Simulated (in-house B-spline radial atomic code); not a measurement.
**Po¹³⁺: excited configurations in jj coupling**

Aim: the energies of several excited configurations of Po¹³⁺ above a reference configuration, each from its own self-consistent run.

Method: Dirac-Hartree-Fock, average of configuration, Fermi nucleus, basis-set limit. Code: in-house B-spline radial atomic code version 1.

## Step 1: The atom as given

```
element       : polonium (Z = 84)
charge        : +13
electrons     : 71
configuration : 1s2 2s2 2p6 3s2 3p6 3d10 4s2 4p6 4d10 4f14 5s2 5p6 5d-3
Hamiltonian   : Dirac-Coulomb
nucleus       : Fermi, rms radius 5.563 fm
```

In configurations, a minus sign after the shell means j = l − 1/2 and a plus sign j = l + 1/2; the count of electrons follows.

Settings, as recorded:

```ini
Z = 84
electrons = 71.0
configuration = 1s2 2s2 2p6 3s2 3p6 3d10 4s2 4p6 4d10 4f14 5s2 5p6 5d-3
hamiltonian = dirac
method = hf
spin_polarised = False
nucleus = fermi
rms_radius = 5.5628
mass_number = 209
atomic_mass = 208.982430361
speed_of_light = 137.035999084
```

The reference is known from an earlier run: -22179.955854 hartree in all. Up to eight levels, counted from the top:

```
orbital  occupation  energy (eV)  <r> (bohr)
  4d3/2           4      -758.65      0.4058
  4d5/2           6      -730.56      0.4167
  4f5/2           6      -440.91      0.4199
  4f7/2           8      -434.08      0.4247
  5s1/2           2      -419.59      0.7892
  5p1/2           2      -368.81      0.8258
  5p3/2           4      -331.60      0.8881
  5d3/2           3      -258.04      0.9873
```

## Step 2: Configuration 1s2 2s2 2p6 3s2 3p6 3d10 4s2 4p6 4d10 4f14 5s2 5p-2 5p+3 5d-2 5d+1 9f-1

Settings: those of step 1 with these lines changed.

```diff
@@ -2,3 +2,3 @@
 electrons = 71.0
-configuration = 1s2 2s2 2p6 3s2 3p6 3d10 4s2 4p6 4d10 4f14 5s2 5p6 5d-3
+configuration = 1s2 2s2 2p6 3s2 3p6 3d10 4s2 4p6 4d10 4f14 5s2 5p-2 5p+3 5d-2 5d+1 9f-1
 hamiltonian = dirac
```

From the run's result record (rounded, not every field):

```text
{
  "status": "converged",
  "scf [iteration, energy, orbital gradient]": [
    [1, -22134.0373883, 1.5],
    [2, -22159.142087, 1.09],
    [3, -22168.5753954, 0.234],
    [4, -22169.0472527, 0.0618],
    [5, -22169.0705828, 0.0249],
    [6, -22169.0766114, 0.00589],
    [7, -22169.0768844, 0.000354],
    [8, -22169.076885, 3.35e-05],
    [9, -22169.076885, 6.69e-07]
  ],
  "energy [hartree]": {"total": -22169.076885, "kinetic": 26012.8692568, "nuclear": -55597.2626678, "coulomb": 7801.67635909, "exact_exchange": -386.359833161},
  "breit [hartree]": {"gaunt": 30.16636, "retardation": -3.194223, "frequency_dependence": -0.6355381},
  "qed [hartree]": {"self_energy": 23.12633, "uehling": -5.065727, "wichmann_kroll": 0.2408705},
  "total_with_corrections [hartree]": -22124.4043225,
  "orbitals [hartree, bohr; first row names the columns]": [
    ["name", "occ", "eps", "<r>"],
    ["1s1/2", 2.0, -3454.73, 0.015539],
    ["2s1/2", 2.0, -637.28614, 0.064641],
    ["2p1/2", 2.0, -611.88737, 0.052981],
    ["2p3/2", 4.0, -521.45638, 0.062109],
    ["3s1/2", 2.0, -164.74721, 0.16782],
    ["3p1/2", 2.0, -153.32749, 0.15863],
    ["3p3/2", 4.0, -132.74072, 0.17515],
    ["3d3/2", 4.0, -114.3103, 0.15216],
    ["3d5/2", 6.0, -109.98651, 0.15717],
    ["4s1/2", 2.0, -47.134412, 0.36924],
    ["4p1/2", 2.0, -42.116808, 0.36989],
    ["4p3/2", 4.0, -36.905279, 0.40322],
    ["4d3/2", 4.0, -28.745484, 0.40547],
    ["4d5/2", 6.0, -27.735203, 0.4161],
    ["4f5/2", 6.0, -17.076239, 0.4185],
    ["4f7/2", 8.0, -16.832667, 0.42355],
    ["5s1/2", 2.0, -16.106684, 0.78347],
    ["5p1/2", 2.0, -14.214365, 0.8179],
    ["5p3/2", 3.0, -12.947696, 0.87905],
    ["5d3/2", 2.0, -10.153896, 0.97158],
    ["5d5/2", 1.0, -9.9098924, 0.99414],
    ["9f5/2", 1.0, -1.5169848, 6.5155]
  ],
  "sum_r [bohr^k]": {"-1": 661.9432, "1": 31.8216, "2": 63.15447},
  "energy_minus_base [hartree]": 10.8789694,
  "energy_minus_base_with_corrections [hartree]": 10.8648518
}
```

It took 1.3 s on 1 thread, shared host.

energy_minus_base is the energy less that of the reference run.

## Step 3: 1s2 2s2 2p6 3s2 3p6 3d10 4s2 4p6 4d-4 4d+5 4f14 5s2 5p6 5d+3 6p-1

Settings, as recorded:

```ini
Z = 84
electrons = 71.0
configuration = 1s2 2s2 2p6 3s2 3p6 3d10 4s2 4p6 4d-4 4d+5 4f14 5s2 5p6 5d+3 6p-1
hamiltonian = dirac
method = hf
spin_polarised = False
nucleus = fermi
rms_radius = 5.5628
mass_number = 209
atomic_mass = 208.982430361
speed_of_light = 137.035999084
```

From the record:

```text
{
  "status": "converged",
  "scf [iteration, energy, orbital gradient]": [
    [1, -22119.9050125, 1.58],
    [2, -22148.6385563, 1.04],
    [3, -22158.7814663, 0.238],
    [4, -22159.347535, 0.0705],
    [5, -22159.3773517, 0.0265],
    [6, -22159.3852411, 0.00518],
    [7, -22159.3854422, 0.000369],
    [8, -22159.3854429, 2.47e-05],
    [9, -22159.3854429, 8e-07]
  ],
  "energy [hartree]": {"total": -22159.3854429, "kinetic": 26005.2138317, "nuclear": -55573.1070366, "coulomb": 7792.72141999, "exact_exchange": -384.213658092},
  "breit [hartree]": {"gaunt": 30.16175, "retardation": -3.193985, "frequency_dependence": -0.6371733},
  "qed [hartree]": {"self_energy": 23.13211, "uehling": -5.066472, "wichmann_kroll": 0.2409089},
  "total_with_corrections [hartree]": -22114.7137729,
  "orbitals [hartree, bohr; first row names the columns]": [
    ["name", "occ", "eps", "<r>"],
    ["1s1/2", 2.0, -3455.0578, 0.015539],
    ["2s1/2", 2.0, -637.65287, 0.064638],
    ["2p1/2", 2.0, -612.25407, 0.052978],
    ["2p3/2", 4.0, -521.82344, 0.062105],
    ["3s1/2", 2.0, -165.01687, 0.16778],
    ["3p1/2", 2.0, -153.60612, 0.15858],
    ["3p3/2", 4.0, -133.00868, 0.17507],
    ["3d3/2", 4.0, -114.58724, 0.15212],
    ["3d5/2", 6.0, -110.25382, 0.15727],
    ["4s1/2", 2.0, -47.207922, 0.3683],
    ["4p1/2", 2.0, -42.213834, 0.36891],
    ["4p3/2", 4.0, -36.896407, 0.40141],
    ["4d3/2", 4.0, -28.790435, 0.40369],
    ["4d5/2", 5.0, -27.821029, 0.41307],
    ["4f5/2", 6.0, -17.137452, 0.41354],
    ["4f7/2", 8.0, -16.842827, 0.41952],
    ["5s1/2", 2.0, -15.958971, 0.77843],
    ["5p1/2", 2.0, -13.853287, 0.80936],
    ["5p3/2", 4.0, -12.750741, 0.87396],
    ["5d5/2", 3.0, -9.6558369, 0.98649],
    ["6p1/2", 1.0, -6.6435488, 1.5668]
  ],
  "sum_r [bohr^k]": {"-1": 661.6556, "1": 27.21498, "2": 18.73911},
  "energy_minus_base [hartree]": 20.5704115,
  "energy_minus_base_with_corrections [hartree]": 20.5554015
}
```

Wall time 1.2 s (1 thread, shared host).

## Step 4: Run with 1s2 2s2 2p6 3s2 3p6 3d10 4s2 4p6 4d10 4f14 5s2 5p6 5d-2 9p-1

Settings, as recorded:

```ini
Z = 84
electrons = 71.0
configuration = 1s2 2s2 2p6 3s2 3p6 3d10 4s2 4p6 4d10 4f14 5s2 5p6 5d-2 9p-1
hamiltonian = dirac
method = hf
spin_polarised = False
nucleus = fermi
rms_radius = 5.5628
mass_number = 209
atomic_mass = 208.982430361
speed_of_light = 137.035999084
```

From the record:

```text
{
  "status": "converged",
  "scf [iteration, energy, orbital gradient]": [
    [1, -22137.7699959, 1.5],
    [2, -22163.0764131, 1.02],
    [3, -22172.0441006, 0.221],
    [4, -22172.5125514, 0.0636],
    [5, -22172.5363756, 0.0256],
    [6, -22172.5426148, 0.0053],
    [7, -22172.5428647, 0.000393],
    [8, -22172.5428655, 3.71e-05],
    [9, -22172.5428655, 6.44e-07]
  ],
  "energy [hartree]": {"total": -22172.5428655, "kinetic": 26017.0734771, "nuclear": -55613.9167607, "coulomb": 7811.88023354, "exact_exchange": -387.579815454},
  "breit [hartree]": {"gaunt": 30.17957, "retardation": -3.196419, "frequency_dependence": -0.6369863},
  "qed [hartree]": {"self_energy": 23.12837, "uehling": -5.0657, "wichmann_kroll": 0.2408708},
  "total_with_corrections [hartree]": -22127.8586598,
  "orbitals [hartree, bohr; first row names the columns]": [
    ["name", "occ", "eps", "<r>"],
    ["1s1/2", 2.0, -3454.5443, 0.015539],
    ["2s1/2", 2.0, -637.14056, 0.064641],
    ["2p1/2", 2.0, -611.73598, 0.052982],
    ["2p3/2", 4.0, -521.31069, 0.062109],
    ["3s1/2", 2.0, -164.61504, 0.16782],
    ["3p1/2", 2.0, -153.1927, 0.15863],
    ["3p3/2", 4.0, -132.61209, 0.17513],
    ["3d3/2", 4.0, -114.1763, 0.15216],
    ["3d5/2", 6.0, -109.84881, 0.15717],
    ["4s1/2", 2.0, -47.008269, 0.36921],
    ["4p1/2", 2.0, -41.986171, 0.3699],
    ["4p3/2", 4.0, -36.784762, 0.40278],
    ["4d3/2", 4.0, -28.614149, 0.40558],
    ["4d5/2", 6.0, -27.596991, 0.41635],
    ["4f5/2", 6.0, -16.944381, 0.41882],
    ["4f7/2", 8.0, -16.699706, 0.42382],
    ["5s1/2", 2.0, -16.070348, 0.78464],
    ["5p1/2", 2.0, -14.137472, 0.81917],
    ["5p3/2", 4.0, -12.811212, 0.88082],
    ["5d3/2", 2.0, -10.079368, 0.97389],
    ["9p1/2", 1.0, -2.0464047, 5.0916]
  ],
  "sum_r [bohr^k]": {"-1": 662.1415, "1": 30.30339, "2": 44.12755},
  "energy_minus_base [hartree]": 7.41298895,
  "energy_minus_base_with_corrections [hartree]": 7.4105146
}
```

Wall time 1.3 s (1 thread, shared host).

Radial density 4πr²n(r) and radial functions P(r) = rR(r):

```csv
r (bohr),4πr²n,5d3/2,9p1/2
0.00204,37.18,0.0002,0.0068
0.00329,64.19,0.0006,0.0115
0.00531,97.62,0.0019,0.0199
0.00856,122.2,0.0061,0.0341
0.0138,119.7,0.0191,0.0553
0.0222,110.6,0.0564,0.0774
0.0359,143.5,0.1502,0.0759
0.0578,151.1,0.3194,0.0105
0.0932,127.5,0.4526,-0.0975
0.150,145.1,0.1955,-0.0679
0.242,86.42,-0.4916,0.1377
0.391,94.89,-0.4750,0.0321
0.630,33.47,0.6970,-0.2272
1.01,12.90,1.1587,0.1948
1.64,0.6516,0.3912,-0.0587
2.64,0.001207,0.0215,-0.0068
4.25,0.0005042,0.0001,-0.0223
6.86,0.1581,0.0000,-0.3976
11.1,2.592e-05,0.0000,-0.0051
17.8,9.575e-13,0.0000,0.0000
```

On the record's full grid the radial density has clear maxima near r = 0.011, 0.045, 0.12, 0.31, 3.4, 5.4 bohr.

X-ray form factor of the spherical density:

```csv
sinθ/λ (1/Å),f (electrons)
0,71.000
0.1,68.923
0.2,65.864
0.3,61.284
0.4,56.100
0.6,45.888
0.8,37.601
1,31.249
1.4,22.369
1.8,17.291
2.5,13.046
4,7.302
6,4.575
```

## Step 5: Configuration 1s2 2s2 2p6 3s2 3p6 3d10 4s2 4p6 4d10 4f14 5s2 5p6 5d-1 5d+1 5g-1

Settings: those of step 4 with these lines changed.

```diff
@@ -2,3 +2,3 @@
 electrons = 71.0
-configuration = 1s2 2s2 2p6 3s2 3p6 3d10 4s2 4p6 4d10 4f14 5s2 5p6 5d-2 9p-1
+configuration = 1s2 2s2 2p6 3s2 3p6 3d10 4s2 4p6 4d10 4f14 5s2 5p6 5d-1 5d+1 5g-1
 hamiltonian = dirac
```

From the record:

```text
{
  "status": "converged",
  "scf [iteration, energy, orbital gradient]": [
    [1, -22139.6341272, 1.49],
    [2, -22164.3058054, 0.984],
    [3, -22173.8950294, 0.214],
    [4, -22174.3650581, 0.0605],
    [5, -22174.3882922, 0.0242],
    [6, -22174.3941969, 0.00539],
    [7, -22174.3944765, 0.0004],
    [8, -22174.3944775, 2.85e-05],
    [9, -22174.3944775, 4.79e-07]
  ],
  "energy [hartree]": {"total": -22174.3944775, "kinetic": 26018.3341236, "nuclear": -55641.2140333, "coulomb": 7835.76724353, "exact_exchange": -387.281811323},
  "breit [hartree]": {"gaunt": 30.17431, "retardation": -3.196164, "frequency_dependence": -0.6371388},
  "qed [hartree]": {"self_energy": 23.12872, "uehling": -5.065681, "wichmann_kroll": 0.2408696},
  "total_with_corrections [hartree]": -22129.7150539,
  "orbitals [hartree, bohr; first row names the columns]": [
    ["name", "occ", "eps", "<r>"],
    ["1s1/2", 2.0, -3454.2179, 0.015539],
    ["2s1/2", 2.0, -636.8068, 0.064641],
    ["2p1/2", 2.0, -611.39448, 0.052981],
    ["2p3/2", 4.0, -520.98256, 0.062109],
    ["3s1/2", 2.0, -164.27307, 0.16781],
    ["3p1/2", 2.0, -152.8481, 0.15863],
    ["3p3/2", 4.0, -132.27139, 0.17513],
    ["3d3/2", 4.0, -113.82496, 0.15217],
    ["3d5/2", 6.0, -109.51405, 0.15716],
    ["4s1/2", 2.0, -46.659375, 0.36919],
    ["4p1/2", 2.0, -41.626392, 0.36996],
    ["4p3/2", 4.0, -36.438812, 0.40272],
    ["4d3/2", 4.0, -28.245826, 0.40565],
    ["4d5/2", 6.0, -27.259274, 0.41622],
    ["4f5/2", 6.0, -16.588564, 0.41858],
    ["4f7/2", 8.0, -16.355182, 0.4239],
    ["5s1/2", 2.0, -15.714362, 0.78507],
    ["5p1/2", 2.0, -13.709234, 0.81922],
    ["5p3/2", 4.0, -12.497606, 0.88202],
    ["5d3/2", 1.0, -9.7299328, 0.97718],
    ["5d5/2", 1.0, -9.529797, 0.99744],
    ["5g7/2", 1.0, -4.0923481, 1.7727]
  ],
  "sum_r [bohr^k]": {"-1": 662.4664, "1": 27.01561, "2": 18.85068},
  "energy_minus_base [hartree]": 5.56137692,
  "energy_minus_base_with_corrections [hartree]": 5.5541205
}
```

Run time: 1.2 s. Hardware: 1 thread, shared host.

## Step 6: All configurations in order

| net move | configuration | energy above the reference (eV) | with Breit, QED, recoil (eV) | largest <r> (bohr) |
| --- | --- | --- | --- | --- |
| 2×5d3/2 → 5d5/2, 5g7/2 | 1s2 2s2 2p6 3s2 3p6 3d10 4s2 4p6 4d10 4f14 5s2 5p6 5d-1 5d+1 5g-1 | 151.33 | 151.14 | 1.77 |
| 5d3/2 → 9p1/2 | 1s2 2s2 2p6 3s2 3p6 3d10 4s2 4p6 4d10 4f14 5s2 5p6 5d-2 9p-1 | 201.72 | 201.65 | 5.09 |
| 5d3/2, 5p3/2 → 5d5/2, 9f5/2 | 1s2 2s2 2p6 3s2 3p6 3d10 4s2 4p6 4d10 4f14 5s2 5p-2 5p+3 5d-2 5d+1 9f-1 | 296.03 | 295.65 | 6.52 |
| 4d5/2, 3×5d3/2 → 3×5d5/2, 6p1/2 | 1s2 2s2 2p6 3s2 3p6 3d10 4s2 4p6 4d-4 4d+5 4f14 5s2 5p6 5d+3 6p-1 | 559.75 | 559.34 | 1.57 |

At the bottom stands 2×5d3/2 → 5d5/2, 5g7/2 (151.33 eV), at the top 4d5/2, 3×5d3/2 → 3×5d5/2, 6p1/2 (559.75 eV). 2 of them lie more than 2 % above the ionisation threshold that Koopmans' theorem gives (258.04 eV), where such states can decay by emitting an electron. Two partly filled shells share a symmetry and can mix in the average, which may lower the energy, for: 4d5/2, 3×5d3/2 → 3×5d5/2, 6p1/2. These are averages over configurations, without correlation, not spectroscopic levels.
